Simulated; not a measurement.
# Y started on an Al site in corundum Al2O3, 120 atoms, charge −1

Aim: let the atoms about the defect relax, then find its formation energy, its levels in the gap and its spin by PBEsol and HSE06.

Program: an electronic-structure code, PAW, plane waves. These are calculated values, not measurements.

## Step 1: The system as built

120 atoms (47 Al, 72 O, 1 Y); a = 9.548 Å, b = 9.548 Å, c = 13.014 Å, α = 90.00°, β = 90.00°, γ = 120.00°. All atoms were shaken off their sites by about 0.02 Å along each axis; atoms next to an added one may be pushed further to make room. Defect site 1: (0.500, 0.500, 0.352). Starting moments add up to 1 μB.

Steps to follow: (2) PBEsol relaxation at the single k point (¼, ¼, ¼), on 1 × NVIDIA GB200 with 8 threads of Arm Neoverse-V2; (3) HSE06 single point at the single k point (¼, ¼, ¼), on 1 × NVIDIA GB200 with 8 threads of Arm Neoverse-V2.

## Step 2: Relaxation of the positions (PBEsol)

Input file in.yaml:

```yaml
crystal:
  lattice:
    - [9.547862, 0.000000, 0.000000]
    - [-4.773931, 8.268691, 0.000000]
    - [0.000000, 0.000000, 13.013576]
  atoms:
    - { symbol: Al, position: [0.332897, 0.166062, 0.184083] }
    - { symbol: Al, position: [0.334321, 0.664615, 0.188109] }
    - { symbol: Al, position: [0.832502, 0.165412, 0.184394] }
    - { symbol: Al, position: [0.832921, 0.665431, 0.187656] }
    - { symbol: Al, position: [0.166070, 0.332192, 0.019236] }
    - { symbol: Al, position: [0.168629, 0.829450, 0.020713] }
    - { symbol: Al, position: [0.668098, 0.336833, 0.017909] }
    - { symbol: Al, position: [0.668775, 0.833744, 0.017777] }
    - { symbol: Al, position: [0.166815, 0.334663, 0.317782] }
    - { symbol: Al, position: [0.164597, 0.832579, 0.316169] }
    - { symbol: Al, position: [0.665441, 0.332741, 0.314548] }
    - { symbol: Al, position: [0.667627, 0.831924, 0.313972] }
    - { symbol: Al, position: [0.163941, 0.333862, 0.519436] }
    - { symbol: Al, position: [0.169507, 0.832508, 0.516894] }
    - { symbol: Al, position: [0.665746, 0.330056, 0.516798] }
    - { symbol: Al, position: [0.665836, 0.831529, 0.519301] }
    - { symbol: Al, position: [0.998191, 0.998287, 0.353870] }
    - { symbol: Al, position: [0.996599, 0.495639, 0.351916] }
    - { symbol: Al, position: [0.497824, 0.999722, 0.353138] }
    - { symbol: Al, position: [0.000614, 0.000599, 0.149026] }
    - { symbol: Al, position: [0.000557, 0.504765, 0.146913] }
    - { symbol: Al, position: [0.498747, 0.998668, 0.146939] }
    - { symbol: Al, position: [0.500279, 0.500050, 0.147078] }
    - { symbol: Al, position: [0.001992, 0.001897, 0.648650] }
    - { symbol: Al, position: [0.996835, 0.501658, 0.645634] }
    - { symbol: Al, position: [0.500241, 0.001505, 0.647271] }
    - { symbol: Al, position: [0.503475, 0.501245, 0.647438] }
    - { symbol: Al, position: [0.999633, 0.998803, 0.853639] }
    - { symbol: Al, position: [0.001308, 0.500196, 0.853043] }
    - { symbol: Al, position: [0.500717, 0.000651, 0.852575] }
    - { symbol: Al, position: [0.501133, 0.500651, 0.852407] }
    - { symbol: Al, position: [0.333178, 0.164989, 0.684301] }
    - { symbol: Al, position: [0.329693, 0.662411, 0.684761] }
    - { symbol: Al, position: [0.828231, 0.167789, 0.686190] }
    - { symbol: Al, position: [0.836506, 0.668993, 0.684121] }
    - { symbol: Al, position: [0.330799, 0.163664, 0.478211] }
    - { symbol: Al, position: [0.334756, 0.663044, 0.480993] }
    - { symbol: Al, position: [0.834940, 0.168840, 0.481433] }
    - { symbol: Al, position: [0.833995, 0.667619, 0.482412] }
    - { symbol: Al, position: [0.331427, 0.168204, 0.982977] }
    - { symbol: Al, position: [0.334657, 0.670505, 0.979982] }
    - { symbol: Al, position: [0.829086, 0.164769, 0.983066] }
    - { symbol: Al, position: [0.830671, 0.664989, 0.981419] }
    - { symbol: Al, position: [0.169847, 0.336622, 0.815825] }
    - { symbol: Al, position: [0.167459, 0.831966, 0.815085] }
    - { symbol: Al, position: [0.671954, 0.334265, 0.815591] }
    - { symbol: Al, position: [0.665420, 0.832384, 0.814124] }
    - { symbol: O, position: [0.159082, 0.002257, 0.249184] }
    - { symbol: O, position: [0.154622, 0.498824, 0.248755] }
    - { symbol: O, position: [0.648598, 0.001183, 0.248816] }
    - { symbol: O, position: [0.655018, 0.502136, 0.246983], spin: 0.143 }
    - { symbol: O, position: [0.332162, 0.012518, 0.082974] }
    - { symbol: O, position: [0.332908, 0.514216, 0.086427] }
    - { symbol: O, position: [0.833321, 0.013369, 0.086730] }
    - { symbol: O, position: [0.829971, 0.511290, 0.083806] }
    - { symbol: O, position: [0.998896, 0.151719, 0.254662] }
    - { symbol: O, position: [0.001547, 0.652771, 0.245010] }
    - { symbol: O, position: [0.500916, 0.148464, 0.248774] }
    - { symbol: O, position: [0.498123, 0.653293, 0.251022], spin: 0.143 }
    - { symbol: O, position: [0.347813, 0.348303, 0.249692], spin: 0.143 }
    - { symbol: O, position: [0.343760, 0.847101, 0.251366] }
    - { symbol: O, position: [0.849696, 0.346162, 0.250400] }
    - { symbol: O, position: [0.848105, 0.847489, 0.251314] }
    - { symbol: O, position: [0.178086, 0.163267, 0.082569] }
    - { symbol: O, position: [0.181633, 0.665417, 0.081448] }
    - { symbol: O, position: [0.682739, 0.163586, 0.082915] }
    - { symbol: O, position: [0.677633, 0.668810, 0.082331] }
    - { symbol: O, position: [0.179723, 0.010272, 0.584060] }
    - { symbol: O, position: [0.177364, 0.513405, 0.583571] }
    - { symbol: O, position: [0.681533, 0.010778, 0.582897] }
    - { symbol: O, position: [0.678687, 0.511522, 0.585441] }
    - { symbol: O, position: [0.167192, 0.182380, 0.416555] }
    - { symbol: O, position: [0.166939, 0.679736, 0.416004] }
    - { symbol: O, position: [0.669244, 0.178263, 0.415852] }
    - { symbol: O, position: [0.665777, 0.682577, 0.417952], spin: 0.143 }
    - { symbol: O, position: [0.012577, 0.330512, 0.417664] }
    - { symbol: O, position: [0.016031, 0.836186, 0.416291] }
    - { symbol: O, position: [0.516449, 0.335882, 0.418503], spin: 0.143 }
    - { symbol: O, position: [0.513053, 0.836179, 0.415725] }
    - { symbol: O, position: [0.013920, 0.179551, 0.919374] }
    - { symbol: O, position: [0.018246, 0.683993, 0.913387] }
    - { symbol: O, position: [0.516366, 0.180448, 0.917186] }
    - { symbol: O, position: [0.516441, 0.685862, 0.915463] }
    - { symbol: O, position: [0.003146, 0.346644, 0.749050] }
    - { symbol: O, position: [0.997651, 0.847882, 0.749141] }
    - { symbol: O, position: [0.498347, 0.343362, 0.750072] }
    - { symbol: O, position: [0.500776, 0.847236, 0.751298] }
    - { symbol: O, position: [0.484033, 0.319738, 0.082945] }
    - { symbol: O, position: [0.481070, 0.813393, 0.078718] }
    - { symbol: O, position: [0.983488, 0.313789, 0.081975] }
    - { symbol: O, position: [0.982544, 0.818923, 0.082857] }
    - { symbol: O, position: [0.487091, 0.164654, 0.581114] }
    - { symbol: O, position: [0.488626, 0.669799, 0.583282] }
    - { symbol: O, position: [0.983148, 0.161330, 0.585157] }
    - { symbol: O, position: [0.984554, 0.666553, 0.583734] }
    - { symbol: O, position: [0.331359, 0.315797, 0.582160] }
    - { symbol: O, position: [0.329176, 0.819239, 0.586459] }
    - { symbol: O, position: [0.833435, 0.319982, 0.584048] }
    - { symbol: O, position: [0.836471, 0.822756, 0.582487] }
    - { symbol: O, position: [0.321249, 0.485881, 0.413851], spin: 0.143 }
    - { symbol: O, position: [0.320569, 0.986739, 0.414511] }
    - { symbol: O, position: [0.821813, 0.487937, 0.416574] }
    - { symbol: O, position: [0.818080, 0.986284, 0.419657] }
    - { symbol: O, position: [0.320243, 0.333991, 0.917359] }
    - { symbol: O, position: [0.319217, 0.833146, 0.914408] }
    - { symbol: O, position: [0.820017, 0.330179, 0.915061] }
    - { symbol: O, position: [0.820891, 0.835182, 0.916857] }
    - { symbol: O, position: [0.343794, 0.000944, 0.750964] }
    - { symbol: O, position: [0.349613, 0.506384, 0.750176] }
    - { symbol: O, position: [0.846942, 0.997817, 0.749215] }
    - { symbol: O, position: [0.846424, 0.502035, 0.750557] }
    - { symbol: O, position: [0.154304, 0.151782, 0.751668] }
    - { symbol: O, position: [0.153543, 0.651309, 0.749106] }
    - { symbol: O, position: [0.649233, 0.151358, 0.752920] }
    - { symbol: O, position: [0.653534, 0.652346, 0.753121] }
    - { symbol: O, position: [0.167852, 0.490473, 0.915534] }
    - { symbol: O, position: [0.168425, 0.986752, 0.918122] }
    - { symbol: O, position: [0.666411, 0.483787, 0.917862] }
    - { symbol: O, position: [0.670616, 0.985973, 0.914340] }
    - { symbol: Y, position: [0.500515, 0.499463, 0.353016], spin: 0.143 }
  symmetry: { detect: false }
kpoints:
  mp_grid: { grid: [1, 1, 1], shift: [0.25, 0.25, 0.25] }
hamiltonian:
  xc: pbesol
total_charge: -1
magnetization:
  spin_polarized: true
scf:
  occupations: { method: fermi_dirac, width: 0.01 }
relax:
  f_tol: 0.03
  max_steps: 80
  escape_saddle: false
  adjacent_minimum: "off"
output:
  forces: true
  eigenvalues: true
  populations: true
  charged_corrections: { epsilon: 10 }
```

Started as:

```console
> dft run in.yaml --threads 8 --pin off --max-ram 118750MiB --runs-dir r --events-out ev --progress --plain --backend cuda --devices 0, --max-vram 170GiB
```

After this run come: HSE06 single point.

Before running it: what results should come out? Wanted: for each run, formation energy; host gap; top filled to lowest empty; moment.

As calculated:

```
             level        time  formation energy (eV)  host gap (eV)  top filled to lowest empty (eV)  moment (μB)
PBEsol, relaxation  13 s (GPU)                   8.03           6.03                             0.67         1.00
             HSE06  43 s (GPU)                   9.38           8.00                             1.81         1.00
```

```
            quantity                              value
          relaxation  10 recorded steps, 6.36 eV gained
       largest shift                      0.37 Å (O100)
largest local moment                      +0.47 μB on Y
```

Relaxation gains 6.36 eV, with shifts up to 0.37 Å (O100). The formation energy at E_F = VBM goes from 8.03 eV (PBEsol) to 9.38 eV (HSE06), as the host gap goes from 6.03 to 8.00 eV. The reservoirs are the elements' reference phases; where the defect changes the composition, the value depends on that choice. HSE06 puts 1 localised level over 0.1 eV inside the gap, at 7.25 (filled) eV, the tightest of them shared by about 7 atoms. The one k point lies off Γ, so the host's band edges aren't sampled; a defect level near or above the conduction edge can stay filled here though it would empty into the band on a fuller mesh. The host's edges were read at Γ, so band-like levels at this k point need not coincide with them. Finite-cell errors of some tenths of an eV remain in such numbers. The dielectric constant of 10 in the correction is an assumed value.
